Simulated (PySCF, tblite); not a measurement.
# C₇H₁₆OP+: geometry, infrared bands and NMR shifts

What infrared bands and NMR shifts should C₇H₁₆OP+ (`CC[P+]1(C)CCOCC1`) show?

The runs use tblite 0.8.0 and PySCF 2.14.0, with density-fitted response routines of our own; the level of theory stands in each step. All values are computed, except where a source is named. Atoms are numbered from 0 throughout.

**1. The starting structure**

25 atoms, charge 1, multiplicity 1; geometry from: force field or distance geometry start.

Bonds of the start (Å): C0–C1 1.53, C1–P2 1.79, P2–C3 1.80, P2–C4 1.81, C4–C5 1.53, C5–O6 1.38, O6–C7 1.36, C7–C8 1.53, C8–P2 1.83, C0–H9 1.09, C0–H10 1.10, C0–H11 1.12, C1–H12 1.14, C1–H13 1.09, C3–H14 1.13, C3–H15 1.13, C3–H16 1.11, C4–H17 1.10, C4–H18 1.12, C5–H19 1.09, C5–H20 1.11, C7–H21 1.12, C7–H22 1.11, C8–H23 1.13, C8–H24 1.08.

**2. Relaxing the molecule with GFN2-xTB**

The job: settings as JSON, then the geometry in Å.

```
{"job": {"kind": "relax", "xc": "GFN2-xTB", "basis": "xTB"}, "charge": 1, "multiplicity": 1}
C      2.728300    -0.188400    -0.750700
C      1.835300     0.916000    -0.174400
P      0.226800     0.268700     0.285900
C      0.284500    -0.289200     1.992300
C     -1.102800     1.486100     0.191000
C     -2.313800     0.763300    -0.411200
O     -2.370900    -0.493600     0.145100
C     -1.629700    -1.480700    -0.424900
C     -0.227700    -1.076400    -0.870100
H      3.566800     0.307900    -1.244500
H      3.113900    -0.824300     0.060000
H      2.115100    -0.760300    -1.488200
H      2.327200     1.215600     0.804600
H      1.764300     1.774200    -0.841800
H      0.429100     0.628400     2.628800
H     -0.701100    -0.716100     2.336900
H      1.120200    -1.003500     2.151700
H     -0.841400     2.381700    -0.393000
H     -1.387100     1.809400     1.228100
H     -2.221800     0.778100    -1.501100
H     -3.210200     1.327900    -0.089500
H     -1.451700    -2.258000     0.367300
H     -2.162700    -2.042200    -1.223800
H     -0.388600    -0.615000    -1.885100
H      0.487300    -1.885600    -0.884100
```

Command:

```bash
$ OMP_NUM_THREADS=1 python probes_run.py task.json out
```

One launch serves the whole session: the jobs run in the order shown.

The log of the run:

```text
step      E/eV     max force
  0    -797.54852    2.999
  1    -797.83382    0.633
  2    -797.89442    0.518
  3    -797.94164    0.442
  4    -797.97572    0.328
  5    -797.99674    0.268
  6    -798.00881    0.294
  7    -798.02011    0.240
  8    -798.03145    0.211
  9    -798.04198    0.214
 10    -798.05214    0.249
 11    -798.06319    0.262
 12    -798.07593    0.296
 13    -798.08981    0.248
 14    -798.10239    0.247
 15    -798.11261    0.195
 16    -798.12111    0.198
 17    -798.12761    0.154
 18    -798.13274    0.129
 19    -798.13741    0.139
 20    -798.14180    0.199
 21    -798.14592    0.188
 22    -798.14990    0.174
 23    -798.15436    0.161
 24    -798.15994    0.158
 25    -798.16612    0.219
 26    -798.17144    0.178
 27    -798.17531    0.139
 28    -798.17826    0.127
 29    -798.18086    0.100
 30    -798.18314    0.105
 31    -798.18501    0.091
 32    -798.18667    0.092
 33    -798.18826    0.084
 34    -798.18975    0.082
 35    -798.19104    0.085
 36    -798.19222    0.081
 37    -798.19344    0.067
 38    -798.19479    0.085
 39    -798.19616    0.090
 40    -798.19736    0.104
 41    -798.19846    0.073
 42    -798.19960    0.079
 43    -798.20121    0.088
 44    -798.20290    0.099
 45    -798.20509    0.101
 46    -798.20705    0.091
 47    -798.20885    0.090
 48    -798.21054    0.081
 49    -798.21215    0.100
 50    -798.21356    0.085
 51    -798.21478    0.068
 52    -798.21595    0.083
 53    -798.21722    0.086
 54    -798.21845    0.098
 55    -798.21967    0.066
 56    -798.22079    0.063
 57    -798.22183    0.077
 58    -798.22304    0.100
 59    -798.22429    0.081
 60    -798.22530    0.061
 61    -798.22614    0.057
 62    -798.22697    0.067
 63    -798.22784    0.070
 64    -798.22873    0.063
 65    -798.22956    0.096
 66    -798.23050    0.083
 67    -798.23150    0.082
 68    -798.23278    0.066
 69    -798.23337    0.061
 70    -798.23465    0.071
 71    -798.23580    0.077
 72    -798.23671    0.058
 73    -798.23725    0.067
 74    -798.23777    0.065
 75    -798.23832    0.063
 76    -798.23877    0.043
 77    -798.23907    0.040
 78    -798.23932    0.036
 79    -798.23959    0.045
 80    -798.23985    0.034
 81    -798.24002    0.024
 82    -798.24015    0.024
 83    -798.24031    0.035
 84    -798.24053    0.040
 85    -798.24079    0.034
 86    -798.24104    0.036
 87    -798.24133    0.040
 88    -798.24168    0.061
 89    -798.24208    0.060
 90    -798.24243    0.036
 91    -798.24269    0.048
 92    -798.24295    0.054
 93    -798.24324    0.058
 94    -798.24370    0.034
 95    -798.24393    0.033
 96    -798.24426    0.034
 97    -798.24459    0.052
 98    -798.24494    0.054
 99    -798.24530    0.042
100    -798.24568    0.044
101    -798.24631    0.062
102    -798.24692    0.068
103    -798.24770    0.060
104    -798.24822    0.044
105    -798.24857    0.044
106    -798.24886    0.048
107    -798.24914    0.055
108    -798.24948    0.028
109    -798.24977    0.024
110    -798.24988    0.027
111    -798.25004    0.028
112    -798.25016    0.025
113    -798.25028    0.018
114    -798.25036    0.018
115    -798.25045    0.020
116    -798.25054    0.026
117    -798.25068    0.032
118    -798.25083    0.024
119    -798.25096    0.022
120    -798.25106    0.019
121    -798.25117    0.029
122    -798.25129    0.027
123    -798.25142    0.025
124    -798.25153    0.027
125    -798.25163    0.024
126    -798.25172    0.019
127    -798.25179    0.019
128    -798.25184    0.020
129    -798.25188    0.020
130    -798.25192    0.015
131    -798.25197    0.011
132    -798.25200    0.013
133    -798.25205    0.013
134    -798.25209    0.011
135    -798.25212    0.009
```

Relaxation path: (not every step is listed)

```csv
step,energy from step 0 (eV),largest force (eV/Å)
0,0.0000,2.9995
1,-0.2853,0.6331
2,-0.3459,0.5178
3,-0.3931,0.4418
4,-0.4272,0.3276
5,-0.4482,0.2676
6,-0.4603,0.2939
7,-0.4716,0.2403
8,-0.4829,0.2110
20,-0.5933,0.1988
32,-0.6381,0.0917
44,-0.6544,0.0994
56,-0.6723,0.0625
68,-0.6843,0.0662
80,-0.6913,0.0341
92,-0.6944,0.0537
104,-0.6997,0.0439
116,-0.7020,0.0264
128,-0.7033,0.0197
130,-0.7034,0.0151
131,-0.7034,0.0108
132,-0.7035,0.0129
133,-0.7035,0.0135
134,-0.7036,0.0114
135,-0.7036,0.0091
```

Distances of close pairs at the start and the end, largest changes first:

```csv
bond,before (Å),after (Å),change (Å)
O6–C7,1.360,1.411,+0.052
C1–H12,1.136,1.094,-0.042
C3–H15,1.128,1.089,-0.039
C3–H14,1.126,1.090,-0.036
C5–O6,1.376,1.411,+0.036
C8–H23,1.127,1.093,-0.033
C7–H21,1.124,1.091,-0.033
C4–H18,1.123,1.091,-0.031
```

The next job starts from the end point, and lists it.

**3. Infrared spectrum with GFN2-xTB**

The job: settings as JSON, then the geometry in Å.

```
{"job": {"kind": "ir", "xc": "GFN2-xTB", "basis": "xTB"}, "charge": 1, "multiplicity": 1}
C      2.944109    -0.050118    -0.276829
C      1.776316     0.926875    -0.372301
P      0.199454     0.193595     0.173597
C      0.374681    -0.385309     1.877085
C     -1.092775     1.466550    -0.016107
C     -2.443168     0.724807     0.091173
O     -2.220529    -0.636137     0.390750
C     -1.775962    -1.417669    -0.696934
C     -0.282803    -1.136034    -0.977143
H      3.848226     0.428244    -0.644570
H      3.125010    -0.352585     0.751463
H      2.766309    -0.938377    -0.878793
H      1.962077     1.806236     0.251123
H      1.647490     1.269709    -1.402766
H      0.770760     0.427037     2.486999
H     -0.590289    -0.704723     2.266562
H      1.069207    -1.224988     1.900274
H     -0.959111     1.949899    -0.987455
H     -0.975707     2.225823     0.759153
H     -3.028980     0.826209    -0.829088
H     -3.037408     1.111488     0.920710
H     -1.925912    -2.453151    -0.387067
H     -2.390534    -1.230432    -1.584671
H     -0.108329    -0.784797    -1.997542
H      0.336931    -2.018008    -0.808487
```

The log of the run:

```text
mode    cm-1     km/mol
  1     -34.9      0.66
  2      57.1      0.62
  3     108.2      1.89
  4     131.9      1.31
  5     143.2      0.28
  6     191.8      2.03
  7     204.0      1.63
  8     229.6      6.40
  9     237.4     23.44
 10     257.5      2.44
 11     318.0     13.89
 12     394.8      1.34
 13     457.2      1.53
 14     549.5      7.90
 15     704.5      1.70
 16     713.8      1.24
 17     728.4      1.67
 18     748.7     12.38
 19     758.3     20.32
 20     800.8      7.30
 21     850.5     85.70
 22     868.1     62.75
 23     880.8     65.75
 24     910.5     11.49
 25     932.3     14.77
 26     982.1      9.36
 27     986.1      8.83
 28     998.1     34.24
 29    1011.0     14.87
 30    1036.0     60.64
 31    1064.3      8.11
 32    1082.8     58.69
 33    1117.6      4.03
 34    1151.9      0.78
 35    1195.3     13.14
 36    1200.8     11.49
 37    1201.5     32.67
 38    1203.4     12.94
 39    1247.8      2.96
 40    1262.6      4.80
 41    1309.4     33.08
 42    1311.1      0.71
 43    1316.6      8.49
 44    1386.7      7.87
 45    1393.7     11.48
 46    1404.6      9.69
 47    1406.7      9.43
 48    1412.2     16.72
 49    1423.5      1.65
 50    1456.9      5.92
 51    1465.7      8.02
 52    1481.1      8.54
 53    1489.9     13.08
 54    2928.2     31.30
 55    2932.0      6.55
 56    2943.9      2.76
 57    2950.9      2.35
 58    2952.4      1.09
 59    2956.0      7.18
 60    2971.8      3.69
 61    2974.5      2.66
 62    2992.6      2.43
 63    2997.9      2.52
 64    2998.4      2.75
 65    3000.6      2.85
 66    3019.0      5.20
 67    3041.6     11.56
 68    3048.2     10.44
 69    3059.1      4.52
```

Which atoms move in the most intense modes:

```csv
cm⁻¹,km/mol,atoms
850,85.7,"P2 31 %, C3 16 %"
868,62.8,"H16 20 %, P2 14 %, H14 12 %"
881,65.8,"H15 37 %, H14 15 %, C3 14 %"
998,34.2,H12 19 %
1036,60.6,"C5 18 %, C7 18 %"
1083,58.7,"O6 34 %, C5 19 %, C7 18 %"
1202,32.7,"H18 22 %, C4 16 %, H17 14 %"
1309,33.1,"H15 29 %, H14 26 %, H16 25 %, C3 18 %"
```

**4. Chemical shifts: PBE0/pcSseg-1**

The job, as its differences from that of step 3:

```diff
@@ -1,2 +1,2 @@
-{"job": {"kind": "ir", "xc": "GFN2-xTB", "basis": "xTB"}, "charge": 1, "multiplicity": 1}
+{"job": {"kind": "nmr", "xc": "PBE0", "basis": "pcSseg-1"}, "charge": 1, "multiplicity": 1}
 C      2.944109    -0.050118    -0.276829
```

Method: GIAO PBE0/pcSseg-1 NMR shielding, non-relativistic, gas phase.

The log of the run:

```text
coarse grid: 20232 points
cycle   1  E = -691.9765401899  dE =  1.320e+00  |g| = 6.461e-01  |ddm| = 4.316e+00
cycle   2  E = -691.9242684612  dE =  5.227e-02  |g| = 8.431e-01  |ddm| = 1.543e+00
cycle   3  E = -692.0598154065  dE = -1.355e-01  |g| = 1.199e-01  |ddm| = 1.011e+00
cycle   4  E = -692.0622092864  dE = -2.394e-03  |g| = 3.635e-02  |ddm| = 1.215e-01
cycle   5  E = -692.0624942099  dE = -2.849e-04  |g| = 5.076e-03  |ddm| = 3.826e-02
cycle   6  E = -692.0624992652  dE = -5.055e-06  |g| = 1.502e-03  |ddm| = 6.296e-03
final grid: 187544 points
cycle   7  E = -692.1285222555  dE = -5.018e-05  |g| = 1.296e-02  |ddm| = 3.858e-02
cycle   8  E = -692.1284974179  dE =  2.484e-05  |g| = 1.754e-02  |ddm| = 2.187e-02
cycle   9  E = -692.1285571323  dE = -5.971e-05  |g| = 1.956e-03  |ddm| = 1.386e-02
cycle  10  E = -692.1285578993  dE = -7.670e-07  |g| = 1.654e-04  |ddm| = 2.072e-03
cycle  11  E = -692.1285579044  dE = -5.113e-09  |g| = 4.473e-05  |ddm| = 2.080e-04
cycle  12  E = -692.1285579048  dE = -3.906e-10  |g| = 2.112e-05  |ddm| = 6.340e-05
converged SCF energy = -692.1285579048

GIAO shielding tensors (ppm)
atom      isotropic    diamagn.    paramagn.     s11        s22        s33       span
  0 C      179.627     247.916     -68.289    174.416    176.095    188.370     13.954
  1 C      163.687     257.086     -93.399    153.025    162.493    175.542     22.517
  2 P      315.768     971.072    -655.303    290.245    302.067    354.993     64.748
  3 C      173.205     256.095     -82.890    159.634    168.373    191.608     31.975
  4 C      158.253     259.726    -101.473    129.793    164.660    180.305     50.512
  5 C      120.812     244.318    -123.506     93.106    100.185    169.146     76.040
  6 O      275.848     400.853    -125.005    202.600    298.016    326.928    124.328
  7 C      120.915     244.298    -123.383     93.028    100.541    169.176     76.149
  8 C      160.724     259.749     -99.024    134.578    168.183    179.411     44.833
  9 H       29.687      26.437       3.250     24.240     26.229     38.592     14.351
 10 H       30.532      29.863       0.669     25.027     29.881     36.688     11.662
 11 H       30.645      30.431       0.214     25.007     30.300     36.629     11.622
 12 H       29.624      32.337      -2.713     24.374     28.658     35.840     11.465
 13 H       29.792      33.188      -3.396     24.380     28.943     36.054     11.674
 14 H       29.889      31.081      -1.192     25.372     26.607     37.687     12.315
 15 H       28.840      31.080      -2.239     22.685     28.634     35.202     12.516
 16 H       29.407      31.521      -2.114     24.732     27.305     36.186     11.454
 17 H       29.248      33.374      -4.126     24.471     27.900     35.374     10.903
 18 H       28.773      32.680      -3.907     24.628     27.016     34.674     10.047
 19 H       27.835      28.604      -0.769     22.909     26.775     33.821     10.913
 20 H       26.902      28.065      -1.163     22.029     25.422     33.254     11.226
 21 H       26.889      28.366      -1.477     21.951     25.555     33.160     11.209
 22 H       27.803      28.863      -1.060     22.848     26.793     33.770     10.922
 23 H       29.353      33.653      -4.300     24.401     28.043     35.615     11.213
 24 H       28.673      33.287      -4.614     24.057     27.812     34.151     10.094
```

It took 52 s on 1 thread of Arm Neoverse V1, shared host; peak memory 1.1 GiB.

The references, computed at this level on geometries of the same kind, shield at (ppm): 1H TMS 31.72, 13C TMS 186.9, 17O H2O 336.1, 31P H3PO4 318.4. Their shielding less the atom's gives the shift. The references are single molecules in the gas phase, so shifts against H2O, NH3 or PH3 are not on the usual liquid scales. Atoms listed in one row are averaged.

```csv
atoms,environment,σ (ppm),δ (ppm)
"C5, C7",sp3 CH2 bonded to O,120.9,66.1
"C4, C8",sp3 CH2 bonded to P,159.5,27.4
C1,sp3 CH2 bonded to P,163.7,23.2
C3,methyl carbon bonded to P,173.2,13.7
C0,methyl carbon,179.6,7.3
"H20, H21",hydrogen on an sp3 CH2 bonded to O,26.90,4.82
"H19, H22",hydrogen on an sp3 CH2 bonded to O,27.82,3.90
"H18, H24",hydrogen on an sp3 CH2 bonded to P,28.72,2.99
"H17, H23",hydrogen on an sp3 CH2 bonded to P,29.30,2.42
"H14, H15, H16",hydrogen on a methyl carbon bonded to P,29.38,2.34
"H12, H13",hydrogen on an sp3 CH2 bonded to P,29.71,2.01
"H9, H10, H11",hydrogen on a methyl carbon,30.29,1.43
P2,"phosphorus bonded to 4 C, in a 6-membered ring",315.8,2.6
O6,ether oxygen,275.8,60.2
```

Charges from the same density, by scheme (e):

```csv
atoms,Mulliken,IAO,Hirshfeld,ESP fit
C0,-0.27,-0.42,-0.10,-0.11
C1,-0.42,-0.46,-0.08,-0.26
P2,0.39,1.20,0.47,0.71
C3,-0.37,-0.64,-0.13,-0.44
"C4, C8",-0.41,-0.49,-0.09,-0.28
"C5, C7",0.10,-0.06,0.02,0.07
O6,-0.53,-0.40,-0.12,-0.39
```

Mayer bond orders: C0–C1 1.03, C1–P2 1.02, P2–C3 1.04, P2–C4 0.99, C4–C5 0.98, C5–O6 0.91, O6–C7 0.92, C7–C8 0.98, C8–P2 0.98.

Ring of atoms P2, C4, C5, O6, C7, C8: NICS(0) -2.7, NICS(1) -3.4, NICS(1)zz 0.6 ppm.

**5. Outcome**

```
                                 quantity                                         value
strongest single infrared mode (GFN2-xTB)                           850 cm⁻¹, 86 km/mol
             zero-point energy (GFN2-xTB)                                135.7 kcal/mol
   13C shifts against TMS (PBE0/pcSseg-1)               66.1, 27.4, 23.2, 13.7, 7.3 ppm
    1H shifts against TMS (PBE0/pcSseg-1)  4.82, 3.90, 2.99, 2.42, 2.34, 2.01, 1.43 ppm
 31P shifts against H3PO4 (PBE0/pcSseg-1)                                       2.6 ppm
   17O shifts against H2O (PBE0/pcSseg-1)                                      60.2 ppm
```

What this shows: Relaxing lowered the energy by 0.704 eV in 135 steps; the bonded pair that moved most is O6–C7, from 1.360 to 1.411 Å. The lowest mode is imaginary (35i cm⁻¹), so the xTB geometry is not a minimum. The strongest single mode, at 850 cm⁻¹, is spread over many atoms; the largest shares are those of P2, C3. Unscaled tight-binding wavenumbers are off by several per cent, some by more. Its intensities can rank the bands wrongly. The most deshielded carbon is C5, C7 (mean) (sp3 CH2 bonded to O), at 66.1 ppm: pulled downfield by the heteroatom. At PBE0/pcSseg-1: Shielding is most anisotropic at O6 (span 124 ppm, paramagnetic term -125 ppm).
